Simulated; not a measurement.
# TaAl4: a trial structure relaxed, part 2 of 3

Where does this trial cell of TaAl4 go when cell and atoms are let free?

DFT PBE, scalar-relativistic, plane waves, PAW. Earlier steps stand in the parts before.

## Step 3: Rough relaxation on the coarse mesh

input.yaml

```yaml
crystal:
  lattice:
    - [-2.94302411, 2.94302411, 2.94302411]
    - [2.94302411, -2.94302411, 2.94302411]
    - [2.94302411, 2.94302411, -2.94302411]
  atoms:
    - { symbol: Ta, position: [0.0, 0.0, 0.0] }
    - { symbol: Al, position: [0.34400001, 0.34400001, 0.34400001] }
    - { symbol: Al, position: [0.65599999, 0.0, 0.0] }
    - { symbol: Al, position: [0.0, 0.0, 0.65599999] }
    - { symbol: Al, position: [0.0, 0.65599999, 0.0] }
basis:
  ecutwfc: 420
kpoints:
  mp_grid: { grid: [4, 4, 4] }
hamiltonian:
  xc: pbe
scf:
  occupations: { method: gaussian, width: 0.1 }
  lower_state_search: "off"
output:
  forces: true
  stress: true
  eigenvalues: true
relax:
  adjacent_minimum: "off"
  f_tol: 0.04
  max_steps: 70
  cell: { stress_tol: 0.4 }
```

Launch:

```sh
$ dft run input.yaml --threads 1 --pin off --max-ram 2560MiB --backend cpu --events-out ev --progress --plain --runs-dir out
```

Log:

```text
Warning: RAYON_NUM_THREADS=1 ignored (pool sized by the plan → 1); use --threads N
Engine: dft, x86_64-unknown-linux-gnu
Pseudopotentials: kind: paw
Pseudopotential: Ta, paw, valence charge 13, recommended cutoff 420 eV (normal), Ta.paw
Pseudopotential: Al, paw, valence charge 3, recommended cutoff 420 eV (normal), Al.paw
Functional definition: PBE
  parameter kappa = 0.804
  parameter beta = 0.06672455060314922
  exchange = pbe_x(kappa = kappa, mu = beta*pi^2/3)
  correlation = pbe_c(beta = beta)
Crystal: 5 atoms, lattice volume = 101.963 Å³
Basis set: ecut = 420 eV, 1985 PW (Γ), exchange–correlation on 72×72×72 points (8 copies of the dense FFT grid, shifted against one another)
Bands: 18, of which v1, the nominal top of the filled ones, is band 13 counted from 1 (12 counted from 0)
Symmetry: 24 space group operations
Space group: I-43m (ITA 217), of the structure as read, at distance tolerance 4.7e-5 Å
k-points: 8 of 64 (time reversal used)
Non-local potential: Ta, projectors of the file, l = 0: 3, l = 1: 2, l = 2: 2, l = 3: 1
Non-local potential: Al, projectors of the file, l = 0: 2, l = 1: 2, l = 2: 1
PAW form: soft (Blöchl's): semilocal exchange-correlation on the pseudo side does not see the compensation charge
PAW one-centre angular grid: Ta, 590 points (default); XC on 64 Gauss nodes
PAW one-centre angular grid: Al, 110 points (default); XC on 64 Gauss nodes
Initial density: superposition of atomic densities (neutral atoms: chi_scale 0, normalization atom), corrected by the library's trained network
Initial wavefunctions: pseudopotential atomic-orbital guess
Functional: x = pbe(κ = 0.804, μ = 0.2195149727645171), c = pbe(β = 0.06672455060314922)
SCF iter   1: F=—  HF=-12053.319846 eV  |F-HF|=—  |Δ(HF+E_count)|=         —  Δρ=4.52e-2  dr2=4.43e0  ethr=1.77e-3  ⟨swp⟩=6.2  Hψ=879  notcnv=0
preconditioner: auto → Kerker (q_TF=auto, 2.158 Å⁻¹)  [metal: Δε(μ)=0.098 eV  Ē_g=5.986 eV  σ=0.100 eV  W_gap=0.48  n_scr=18 (ndim 8)  ℏωp=15.2 eV  f_vac=0.000  D(μ)=6.10/eV (n_scr^D=54)]
SCF iter   2: F=—  HF=-12052.525199 eV  |F-HF|=—  |Δ(HF+E_count)|=   7.95e-1  Δρ=1.29e-2  dr2=8.75e-2  ethr=1.77e-3  ⟨swp⟩=3.0  Hψ=365  notcnv=0  defer=9
SCF iter   3: F=—  HF=-12052.510293 eV  |F-HF|=—  |Δ(HF+E_count)|=   1.49e-2  Δρ=6.56e-3  dr2=2.89e-2  ethr=3.50e-4  ⟨swp⟩=1.0  Hψ=135  notcnv=0  defer=9
SCF iter   4: F=—  HF=-12052.505562 eV  |F-HF|=—  |Δ(HF+E_count)|=   4.73e-3  Δρ=8.40e-4  dr2=7.83e-4  ethr=1.16e-4  ⟨swp⟩=2.2  Hψ=239  notcnv=0  defer=9
SCF iter   5: F=—  HF=-12052.505644 eV  |F-HF|=—  |Δ(HF+E_count)|=   8.16e-5  Δρ=2.44e-4  dr2=1.50e-4  ethr=3.13e-6  ⟨swp⟩=2.9  Hψ=213  notcnv=0  defer=9
SCF iter   6: F=—  HF=-12052.505629 eV  |F-HF|=—  |Δ(HF+E_count)|=   1.44e-5  Δρ=6.94e-5  dr2=1.02e-5  ethr=5.99e-7  ⟨swp⟩=2.5  Hψ=201  notcnv=0  defer=9
SCF iter   7: F=—  HF=-12052.505703 eV  |F-HF|=—  |Δ(HF+E_count)|=   7.37e-5  Δρ=1.87e-5  dr2=5.68e-7  ethr=4.07e-8  ⟨swp⟩=2.0  Hψ=198  notcnv=0  defer=9
SCF iter   8: F=-12052.505703 eV  HF=-12052.505703 eV  |F-HF|=7.49e-10  |Δ(HF+E_count)|=   2.74e-8  Δρ=2.38e-6  dr2=7.91e-9  ethr=4.00e-10  ⟨swp⟩=10.2  Hψ=684  notcnv=0
SCF 1 converged in 8 iterations: F = -12052.505703 eV  dr2 = 7.91e-9
relax step   1: F+E_penalty+E_count = -12052.50570313 eV  Δ(F+E_penalty+E_count) = +0.000e0 eV  max|allowed force component| = 1.359e1 eV/Å  Δτ_max = 0.0000 Å  P = +78.429 GPa  Ω = 101.963 Å³  (8 SCF iters, dr2 threshold 1.00e-7 eV, accepted)
Crystal: 5 atoms, lattice volume = 107.144 Å³
Basis set: ecut = 420 eV, 2093 PW (Γ), exchange–correlation on 72×72×72 points (8 copies of the dense FFT grid, shifted against one another)
Initial density: handed on by an earlier stage of this run
Initial wavefunctions: those handed on with the density
SCF iter   1: F=—  HF=-12070.273707 eV  |F-HF|=—  |Δ(HF+E_count)|=         —  Δρ=6.67e-2  dr2=1.39e1  ethr=3.10e-3  ⟨swp⟩=6.1  Hψ=759  notcnv=0
preconditioner: auto → Kerker (q_TF=auto, 2.141 Å⁻¹)  [metal: Δε(μ)=0.050 eV  Ē_g=5.401 eV  σ=0.100 eV  W_gap=0.26  n_scr=18 (ndim 8)  ℏωp=14.8 eV  f_vac=0.000  D(μ)=8.71/eV (n_scr^D=86)]
SCF iter   2: F=—  HF=-12067.929305 eV  |F-HF|=—  |Δ(HF+E_count)|=    2.34e0  Δρ=1.35e-2  dr2=1.14e-1  ethr=3.10e-3  ⟨swp⟩=3.2  Hψ=385  notcnv=0  defer=7
SCF iter   3: F=—  HF=-12067.909138 eV  |F-HF|=—  |Δ(HF+E_count)|=   2.02e-2  Δρ=7.60e-3  dr2=3.80e-2  ethr=4.55e-4  ⟨swp⟩=1.6  Hψ=170  notcnv=0  defer=7
SCF iter   4: F=—  HF=-12067.901122 eV  |F-HF|=—  |Δ(HF+E_count)|=   8.02e-3  Δρ=7.88e-4  dr2=1.08e-3  ethr=1.52e-4  ⟨swp⟩=2.0  Hψ=234  notcnv=0  defer=7
SCF iter   5: F=—  HF=-12067.901121 eV  |F-HF|=—  |Δ(HF+E_count)|=   7.83e-7  Δρ=2.29e-4  dr2=8.63e-5  ethr=4.32e-6  ⟨swp⟩=2.6  Hψ=217  notcnv=0  defer=7
SCF iter   6: F=—  HF=-12067.901187 eV  |F-HF|=—  |Δ(HF+E_count)|=   6.57e-5  Δρ=9.48e-5  dr2=3.00e-5  ethr=3.45e-7  ⟨swp⟩=2.2  Hψ=209  notcnv=0  defer=7
SCF iter   7: F=—  HF=-12067.901184 eV  |F-HF|=—  |Δ(HF+E_count)|=   2.33e-6  Δρ=1.99e-5  dr2=1.22e-6  ethr=1.20e-7  ⟨swp⟩=2.5  Hψ=194  notcnv=0  defer=7
SCF iter   8: F=-12067.901184 eV  HF=-12067.901184 eV  |F-HF|=2.51e-8  |Δ(HF+E_count)|=   1.05e-8  Δρ=3.87e-6  dr2=4.56e-8  ethr=2.00e-9  ⟨swp⟩=9.6  Hψ=716  notcnv=0
SCF 2 converged in 8 iterations: F = -12067.901184 eV  dr2 = 4.56e-8
relax step   2: F+E_penalty+E_count = -12067.90118420 eV  Δ(F+E_penalty+E_count) = -1.540e1 eV  max|allowed force component| = 7.174e0 eV/Å  Δτ_max = 0.1949 Å  P = +37.481 GPa  Ω = 107.144 Å³  energy of the carried Pulay correction = -1.384e-3 eV  (8 SCF iters, dr2 threshold 5.00e-7 eV, accepted)
Crystal: 5 atoms, lattice volume = 109.121 Å³
Basis set: ecut = 420 eV, 2123 PW (Γ), exchange–correlation on 72×72×72 points (8 copies of the dense FFT grid, shifted against one another)
SCF iter   1: F=—  HF=-12076.738849 eV  |F-HF|=—  |Δ(HF+E_count)|=         —  Δρ=4.28e-2  dr2=6.06e0  ethr=3.10e-3  ⟨swp⟩=5.9  Hψ=761  notcnv=0
preconditioner: auto → Kerker (q_TF=auto, 2.134 Å⁻¹)  [metal: Δε(μ)=0.026 eV  Ē_g=5.397 eV  σ=0.100 eV  W_gap=0.14  n_scr=18 (ndim 8)  ℏωp=14.7 eV  f_vac=0.000  D(μ)=10.93/eV (n_scr^D=140)]
SCF iter   2: F=—  HF=-12075.698127 eV  |F-HF|=—  |Δ(HF+E_count)|=    1.04e0  Δρ=8.90e-3  dr2=9.05e-2  ethr=3.10e-3  ⟨swp⟩=3.5  Hψ=364  notcnv=0  defer=7
SCF iter   3: F=—  HF=-12075.683442 eV  |F-HF|=—  |Δ(HF+E_count)|=   1.47e-2  Δρ=4.47e-3  dr2=1.53e-2  ethr=3.62e-4  ⟨swp⟩=1.2  Hψ=146  notcnv=0  defer=7
SCF iter   4: F=—  HF=-12075.680596 eV  |F-HF|=—  |Δ(HF+E_count)|=   2.85e-3  Δρ=6.26e-4  dr2=8.96e-4  ethr=6.13e-5  ⟨swp⟩=2.1  Hψ=237  notcnv=0  defer=7
SCF iter   5: F=—  HF=-12075.680559 eV  |F-HF|=—  |Δ(HF+E_count)|=   3.70e-5  Δρ=2.84e-4  dr2=2.09e-4  ethr=3.58e-6  ⟨swp⟩=2.5  Hψ=214  notcnv=0  defer=7
SCF iter   6: F=—  HF=-12075.680522 eV  |F-HF|=—  |Δ(HF+E_count)|=   3.66e-5  Δρ=5.01e-5  dr2=6.16e-6  ethr=8.38e-7  ⟨swp⟩=2.1  Hψ=186  notcnv=0  defer=7
SCF iter   7: F=—  HF=-12075.680523 eV  |F-HF|=—  |Δ(HF+E_count)|=   1.42e-6  Δρ=2.53e-5  dr2=1.90e-6  ethr=2.00e-9  ⟨swp⟩=9.1  Hψ=765  notcnv=0
SCF iter   8: F=-12075.680523 eV  HF=-12075.680523 eV  |F-HF|=6.06e-8  |Δ(HF+E_count)|=   3.36e-8  Δρ=5.23e-6  dr2=8.36e-8  ethr=2.00e-9  ⟨swp⟩=2.8  Hψ=503  notcnv=0
SCF 3 converged in 8 iterations: F = -12075.680523 eV  dr2 = 8.36e-8
relax step   3: F+E_penalty+E_count = -12075.68052323 eV  Δ(F+E_penalty+E_count) = -7.779e0 eV  max|allowed force component| = 3.926e0 eV/Å  Δτ_max = 0.1947 Å  P = +16.783 GPa  Ω = 109.121 Å³  energy of the carried Pulay correction = -1.894e-3 eV  (8 SCF iters, dr2 threshold 5.00e-7 eV, accepted)
Crystal: 5 atoms, lattice volume = 108.050 Å³
SCF iter   1: F=—  HF=-12079.889059 eV  |F-HF|=—  |Δ(HF+E_count)|=         —  Δρ=2.54e-2  dr2=1.94e0  ethr=3.10e-3  ⟨swp⟩=5.9  Hψ=749  notcnv=0
preconditioner: auto → Kerker (q_TF=auto, 2.138 Å⁻¹)  [metal: Δε(μ)=0.030 eV  Ē_g=5.432 eV  σ=0.100 eV  W_gap=0.17  n_scr=18 (ndim 8)  ℏωp=14.7 eV  f_vac=0.000  D(μ)=9.80/eV (n_scr^D=134)]
SCF iter   2: F=—  HF=-12079.559934 eV  |F-HF|=—  |Δ(HF+E_count)|=   3.29e-1  Δρ=6.46e-3  dr2=4.25e-2  ethr=3.10e-3  ⟨swp⟩=3.1  Hψ=296  notcnv=0  defer=6
SCF iter   3: F=—  HF=-12079.554870 eV  |F-HF|=—  |Δ(HF+E_count)|=   5.06e-3  Δρ=3.11e-3  dr2=6.76e-3  ethr=1.70e-4  ⟨swp⟩=2.0  Hψ=158  notcnv=0  defer=7
SCF iter   4: F=—  HF=-12079.554440 eV  |F-HF|=—  |Δ(HF+E_count)|=   4.30e-4  Δρ=3.16e-4  dr2=8.88e-5  ethr=2.70e-5  ⟨swp⟩=2.0  Hψ=224  notcnv=0  defer=7
SCF iter   5: F=—  HF=-12079.554425 eV  |F-HF|=—  |Δ(HF+E_count)|=   1.50e-5  Δρ=4.81e-5  dr2=3.26e-6  ethr=3.55e-7  ⟨swp⟩=2.6  Hψ=220  notcnv=0  defer=7
SCF iter   6: F=-12079.554425 eV  HF=-12079.554425 eV  |F-HF|=1.99e-8  |Δ(HF+E_count)|=   7.93e-8  Δρ=7.96e-6  dr2=7.46e-8  ethr=2.00e-9  ⟨swp⟩=8.8  Hψ=759  notcnv=0
SCF 4 converged in 6 iterations: F = -12079.554425 eV  dr2 = 7.46e-8
relax step   4: F+E_penalty+E_count = -12079.55442520 eV  Δ(F+E_penalty+E_count) = -3.874e0 eV  max|allowed force component| = 1.889e0 eV/Å  Δτ_max = 0.1946 Å  P = +7.253 GPa  Ω = 108.050 Å³  energy of the carried Pulay correction = -1.619e-3 eV  (6 SCF iters, dr2 threshold 5.00e-7 eV, accepted)
Crystal: 5 atoms, lattice volume = 118.256 Å³
Basis set: ecut = 420 eV, 2315 PW (Γ), exchange–correlation on 72×72×72 points (8 copies of the dense FFT grid, shifted against one another)
SCF iter   1: F=—  HF=-12081.189437 eV  |F-HF|=—  |Δ(HF+E_count)|=         —  Δρ=2.10e-2  dr2=1.67e0  ethr=3.10e-3  ⟨swp⟩=5.5  Hψ=722  notcnv=0
preconditioner: auto → Kerker (q_TF=auto, 2.106 Å⁻¹)  [metal: Δε(μ)=0.028 eV  Ē_g=5.189 eV  σ=0.100 eV  W_gap=0.15  n_scr=18 (ndim 8)  ℏωp=14.1 eV  f_vac=0.000  D(μ)=7.59/eV (n_scr^D=78)]
SCF iter   2: F=—  HF=-12080.928160 eV  |F-HF|=—  |Δ(HF+E_count)|=   2.61e-1  Δρ=5.82e-3  dr2=4.24e-2  ethr=3.10e-3  ⟨swp⟩=3.0  Hψ=275  notcnv=0  defer=3
SCF iter   3: F=—  HF=-12080.923902 eV  |F-HF|=—  |Δ(HF+E_count)|=   4.26e-3  Δρ=3.09e-3  dr2=1.00e-2  ethr=1.70e-4  ⟨swp⟩=1.4  Hψ=144  notcnv=0  defer=7
SCF iter   4: F=—  HF=-12080.923914 eV  |F-HF|=—  |Δ(HF+E_count)|=   1.25e-5  Δρ=4.25e-4  dr2=2.41e-4  ethr=4.01e-5  ⟨swp⟩=2.0  Hψ=237  notcnv=0  defer=7
SCF iter   5: F=—  HF=-12080.924040 eV  |F-HF|=—  |Δ(HF+E_count)|=   1.25e-4  Δρ=9.80e-5  dr2=1.85e-5  ethr=9.63e-7  ⟨swp⟩=2.4  Hψ=199  notcnv=0  defer=7
SCF iter   6: F=—  HF=-12080.924048 eV  |F-HF|=—  |Δ(HF+E_count)|=   7.85e-6  Δρ=2.26e-5  dr2=1.44e-6  ethr=7.41e-8  ⟨swp⟩=2.0  Hψ=181  notcnv=0  defer=7
SCF iter   7: F=-12080.924048 eV  HF=-12080.924048 eV  |F-HF|=9.06e-9  |Δ(HF+E_count)|=   2.72e-7  Δρ=4.39e-6  dr2=2.07e-8  ethr=2.00e-9  ⟨swp⟩=9.0  Hψ=756  notcnv=0
SCF 5 converged in 7 iterations: F = -12080.924048 eV  dr2 = 2.07e-8
relax step   5: F+E_penalty+E_count = -12080.92404784 eV  Δ(F+E_penalty+E_count) = -1.370e0 eV  max|allowed force component| = 7.538e-2 eV/Å  Δτ_max = 0.2000 Å  P = -2.997 GPa  Ω = 118.256 Å³  energy of the carried Pulay correction = -4.134e-3 eV  (7 SCF iters, dr2 threshold 5.00e-7 eV, accepted)
Crystal: 5 atoms, lattice volume = 111.631 Å³
Basis set: ecut = 420 eV, 2171 PW (Γ), exchange–correlation on 72×72×72 points (8 copies of the dense FFT grid, shifted against one another)
iter 1 solved again at ethr=5.76e-4 eV; its pass at ethr=3.10e-3 eV (dr2=1.44e-1 eV) is discarded
SCF iter   1: F=—  HF=-12081.003243 eV  |F-HF|=—  |Δ(HF+E_count)|=         —  Δρ=5.96e-3  dr2=1.43e-1  ethr=5.76e-4  ⟨swp⟩=1.0  Hψ=914  notcnv=0
preconditioner: auto → Kerker (q_TF=auto, 2.126 Å⁻¹)  [metal: Δε(μ)=0.027 eV  Ē_g=5.333 eV  σ=0.100 eV  W_gap=0.15  n_scr=18 (ndim 8)  ℏωp=14.5 eV  f_vac=0.000  D(μ)=9.18/eV (n_scr^D=86)]
SCF iter   2: F=—  HF=-12080.979374 eV  |F-HF|=—  |Δ(HF+E_count)|=   2.39e-2  Δρ=1.38e-3  dr2=5.12e-3  ethr=5.73e-4  ⟨swp⟩=2.4  Hψ=207  notcnv=0
SCF iter   3: F=—  HF=-12080.978151 eV  |F-HF|=—  |Δ(HF+E_count)|=   1.22e-3  Δρ=7.94e-4  dr2=1.57e-3  ethr=2.05e-5  ⟨swp⟩=1.2  Hψ=154  notcnv=0
SCF iter   4: F=—  HF=-12080.977832 eV  |F-HF|=—  |Δ(HF+E_count)|=   3.19e-4  Δρ=1.91e-4  dr2=6.28e-5  ethr=6.29e-6  ⟨swp⟩=2.4  Hψ=212  notcnv=0
SCF iter   5: F=—  HF=-12080.977910 eV  |F-HF|=—  |Δ(HF+E_count)|=   7.79e-5  Δρ=4.87e-5  dr2=5.28e-6  ethr=2.51e-7  ⟨swp⟩=2.2  Hψ=198  notcnv=0
SCF iter   6: F=-12080.977910 eV  HF=-12080.977910 eV  |F-HF|=9.42e-8  |Δ(HF+E_count)|=   2.53e-7  Δρ=8.66e-6  dr2=1.88e-7  ethr=2.00e-9  ⟨swp⟩=6.4  Hψ=713  notcnv=0
SCF 6 converged in 6 iterations: F = -12080.977910 eV  dr2 = 1.88e-7
relax step   6: F+E_penalty+E_count = -12080.97790979 eV  Δ(F+E_penalty+E_count) = -5.386e-2 eV  max|allowed force component| = 2.166e-3 eV/Å  Δτ_max = 0.0108 Å  P = +0.787 GPa  Ω = 111.631 Å³  energy of the carried Pulay correction = -2.529e-3 eV  (6 SCF iters, dr2 threshold 5.00e-7 eV, accepted)
Crystal: 5 atoms, lattice volume = 112.801 Å³
iter 1 solved again at ethr=2.11e-5 eV; its pass at ethr=3.10e-3 eV (dr2=5.29e-3 eV) is discarded
SCF iter   1: F=—  HF=-12080.981529 eV  |F-HF|=—  |Δ(HF+E_count)|=         —  Δρ=1.16e-3  dr2=5.53e-3  ethr=2.11e-5  ⟨swp⟩=1.0  Hψ=704  notcnv=0
preconditioner: auto → Kerker (q_TF=auto, 2.122 Å⁻¹)  [metal: Δε(μ)=0.047 eV  Ē_g=5.312 eV  σ=0.100 eV  W_gap=0.26  n_scr=18 (ndim 8)  ℏωp=14.4 eV  f_vac=0.000  D(μ)=9.28/eV (n_scr^D=86)]
SCF iter   2: F=—  HF=-12080.980638 eV  |F-HF|=—  |Δ(HF+E_count)|=   8.91e-4  Δρ=2.60e-4  dr2=1.82e-4  ethr=2.11e-5  ⟨swp⟩=2.0  Hψ=168  notcnv=0
SCF iter   3: F=—  HF=-12080.980642 eV  |F-HF|=—  |Δ(HF+E_count)|=   4.03e-6  Δρ=1.50e-4  dr2=5.54e-5  ethr=7.28e-7  ⟨swp⟩=1.9  Hψ=177  notcnv=0
SCF iter   4: F=—  HF=-12080.980630 eV  |F-HF|=—  |Δ(HF+E_count)|=   1.17e-5  Δρ=3.37e-5  dr2=2.05e-6  ethr=2.22e-7  ⟨swp⟩=2.5  Hψ=239  notcnv=0
SCF iter   5: F=-12080.980631 eV  HF=-12080.980631 eV  |F-HF|=1.20e-8  |Δ(HF+E_count)|=   6.89e-7  Δρ=7.83e-6  dr2=8.26e-8  ethr=2.00e-9  ⟨swp⟩=5.6  Hψ=679  notcnv=0
SCF 7 converged in 5 iterations: F = -12080.980631 eV  dr2 = 8.26e-8
relax step   7: F+E_penalty+E_count = -12080.98063075 eV  Δ(F+E_penalty+E_count) = -2.721e-3 eV  max|allowed force component| = 5.175e-4 eV/Å  Δτ_max = 0.0002 Å  P = +0.044 GPa  Ω = 112.801 Å³  energy of the carried Pulay correction = -2.819e-3 eV  (5 SCF iters, dr2 threshold 5.00e-7 eV, accepted)
Initial wavefunctions: pseudopotential atomic-orbital guess (no wavefunctions were taken with the density)
iter 1 solved again at ethr=1.13e-7 eV; its pass at ethr=3.10e-3 eV (dr2=2.82e-5 eV) is discarded
SCF iter   1: F=—  HF=-12080.984921 eV  |F-HF|=—  |Δ(HF+E_count)|=         —  Δρ=2.48e-4  dr2=3.28e-6  ethr=1.13e-7  ⟨swp⟩=3.4  Hψ=1187  notcnv=0
preconditioner: auto → Kerker (q_TF=auto, 2.122 Å⁻¹)  [metal: Δε(μ)=0.039 eV  Ē_g=5.311 eV  σ=0.100 eV  W_gap=0.22  n_scr=18 (ndim 8)  ℏωp=14.4 eV  f_vac=0.000  D(μ)=9.29/eV (n_scr^D=86)]
SCF iter   2: F=—  HF=-12080.985265 eV  |F-HF|=—  |Δ(HF+E_count)|=   3.44e-4  Δρ=1.26e-4  dr2=7.70e-7  ethr=1.31e-8  ⟨swp⟩=2.5  Hψ=238  notcnv=0
SCF iter   3: F=—  HF=-12080.985377 eV  |F-HF|=—  |Δ(HF+E_count)|=   1.12e-4  Δρ=8.41e-6  dr2=4.60e-8  ethr=3.08e-9  ⟨swp⟩=2.0  Hψ=212  notcnv=0
SCF iter   4: F=—  HF=-12080.985377 eV  |F-HF|=—  |Δ(HF+E_count)|=   3.11e-7  Δρ=1.81e-6  dr2=3.64e-9  ethr=1.84e-10  ⟨swp⟩=2.9  Hψ=246  notcnv=0
SCF iter   5: F=-12080.985377 eV  HF=-12080.985377 eV  |F-HF|=5.46e-12  |Δ(HF+E_count)|=   3.63e-9  Δρ=4.10e-7  dr2=4.33e-10  ethr=1.28e-11  ⟨swp⟩=4.6  Hψ=460  notcnv=0
SCF 8 converged in 5 iterations: F = -12080.985377 eV  dr2 = 4.33e-10
relax step   8: F+E_penalty+E_count = -12080.98537722 eV  Δ(F+E_penalty+E_count) = -4.746e-3 eV  max|allowed force component| = 5.171e-4 eV/Å  Δτ_max = 0.0000 Å  P = +0.100 GPa  Ω = 112.801 Å³  stress off target by 1.00e-1 GPa  SCF on the basis re-selected at this cell (its energy is not comparable with the rows above)  (5 SCF iters)
basis re-selected at this cell: Δ(F+E_penalty+E_count) = -4.746e-3 eV, ΔP = +0.056 GPa vs the last step (what re-selecting the basis moved, of the pressure what is left beyond the Pulay correction that the steps carried, after the strain that the cell walked since its last selection, with what the two solves' SCF thresholds leave and, on support functions, any second-order correction that the steps lacked; it is no measure of the basis error at this ecutwfc). This SCF's stress stands 1.00e-1 GPa from its target on what of the cell is left free (relax.cell.stress_tol is 4.00e-1 GPa) and its largest allowed force component is 5.17e-4 eV/Å (relax.f_tol is 4.00e-2 eV/Å): within both
SCF converged after 5 iterations
Free energy (F): -12080.985377 eV
Harris-Foulkes:  -12080.985377 eV  (|F-HF|=5.46e-12)
Internal energy: -12080.938908 eV  (E = F + TS)
E sigma→0 (E₀):  -12080.962143 eV
Entropy (-TS):   -0.046469 eV (-9.294 meV/atom)
Fermi energy:    5.767463 eV
--- Per-component energies (eV) ---
  E_band       = -226.730494
  E_kinetic    = 450.175590
  E_local      = -1373.616151  (includes V_loc(G=0)·N_el)
  E_nonlocal   = 59.018476
  E_hartree    = 540.028573
  E_xc         = -372.727872
  E_vxc        = -313.520613  (∫ρ·V_xc dr)
  E_paw        = -10266.856028  (= ΣΔE_a)
  E_vpaw       = -128.845547  (= ΣTr[D̂ρ^β])
  E_aug_tail   = 0.000149  (compensation charges beyond the density's cutoff)
  E_ewald      = -1116.961643
  E_smearing   = -0.046469  (= −TS)
  E_closure    = -0.000000  (closes the sum)
  Σ components = -12080.985377   (vs F -12080.985377, Δ=0.00e0)
--- Forces (eV/Å), atoms counted from 1 ---
  atom   1  Ta     0.00000000     0.00000000     0.00000000
  atom   2  Al     0.00051707     0.00051707     0.00051707
  atom   3  Al     0.00051707    -0.00051707    -0.00051707
  atom   4  Al    -0.00051707    -0.00051707     0.00051707
  atom   5  Al    -0.00051707     0.00051707    -0.00051707
  max |Σ_I F_I| component: 1.08e-19 eV/Å
--- Stress (GPa, compression-positive) ---
        0.100054       0.000000      -0.000000
        0.000000       0.100054       0.000000
       -0.000000       0.000000       0.100054
  P = ⅓ Tr σ = 0.1001 GPa (1.001 kbar)
--- Band table (eV; the first three rows and the last of 8) ---
  k-point 0: bands = ["-60.4931", "-27.1135", "-27.1135", "-27.1135", "-2.0313", "3.1652", "3.1652", "3.1652", "5.7574", "5.7574", "5.7574", "6.0435", "6.0435", "6.0435", "6.1876", "6.1876", "8.5091", "10.7334"]
  k-point 1: bands = ["-60.4930", "-27.1152", "-27.1143", "-27.1135", "-1.5145", "2.1433", "2.6964", "3.2890", "4.4430", "5.2801", "5.3300", "5.5922", "5.7440", "7.2050", "7.2869", "8.0574", "9.5494", "10.3168"]
  k-point 2: bands = ["-60.4930", "-27.1169", "-27.1151", "-27.1135", "-0.3713", "0.4539", "2.3718", "3.4378", "3.7938", "5.0909", "5.3848", "5.4718", "5.7122", "7.6740", "8.6880", "9.1451", "9.2014", "10.0698"]
  k-point 7: bands = ["-60.4929", "-27.1169", "-27.1169", "-27.1169", "1.5940", "1.5940", "1.5940", "1.9314", "2.8304", "2.8304", "5.0402", "5.0402", "5.0402", "9.0972", "9.5310", "9.5310", "11.5311", "11.5311"]
--- Relaxed structure (7 steps of the walk, 7 accepted, 1 SCFs on fresh bases) ---
  F+E_penalty+E_count = -12080.98537722 eV   max|allowed force component| = 5.171e-4 eV/Å   (the final SCF, on the basis selected at the relaxed cell)
  cell:  # Å, volume = 112.8011 Å³
    - [-3.0438114780867007, 3.0438114780867007, 3.0438114780867007]
    - [3.0438114780867007, -3.0438114780867007, 3.0438114780867007]
    - [3.0438114780867007, 3.0438114780867007, -3.0438114780867007]
  atoms:
    - { symbol: Ta, position: [-4.715485598863964e-19, 9.430971197727934e-19, -1.4146456796591917e-18] }
    - { symbol: Al, position: [0.49998687639084227, 0.49998687639084227, 0.49998687639084227] }
    - { symbol: Al, position: [0.5000131236091577, 0.0, 0.0] }
    - { symbol: Al, position: [0.0, 0.0, 0.5000131236091577] }
    - { symbol: Al, position: [0.0, 0.5000131236091577, 0.0] }
```

Wall time 14 s (1 thread of Intel Xeon at 2.70GHz, shared host); peak memory 0.35 GiB.

The steps of the relaxation:

```
step  E - E(step 1) (eV/cell)  largest force component (eV/Å)  pressure (GPa)  volume (Å³)
   1                   0.0000                         13.5882           78.43       101.96
   2                 -15.3955                          7.1735           37.48       107.14
   3                 -23.1748                          3.9261           16.78       109.12
   4                 -27.0487                          1.8893            7.25       108.05
   5                 -28.4183                          0.0754           -3.00       118.26
   6                 -28.4722                          0.0022            0.79       111.63
   7                 -28.4749                          0.0005            0.04       112.80
   8                 -28.4797                          0.0005            0.10       112.80
```

Step 1 is the start. Step 8 repeats the geometry before it on a plane-wave basis chosen anew for that cell, so its energy need not be comparable with the rows above.

Lengths and angles in the start's conventional setting:

|  | before | after | change |
| --- | --- | --- | --- |
| a (Å) | 5.886 | 6.088 | +3.4 % |
| b (Å) | 5.886 | 6.088 | +3.4 % |
| c (Å) | 5.886 | 6.088 | +3.4 % |
| volume (Å³/atom) | 20.39 | 22.56 | +10.6 % |
| shortest distance (Å) | 1.754 | 2.636 | +50.3 % |
| space group (0.01 Å) | I-43m | Im-3m | changed |

(Part 2 of 3 ends here.)
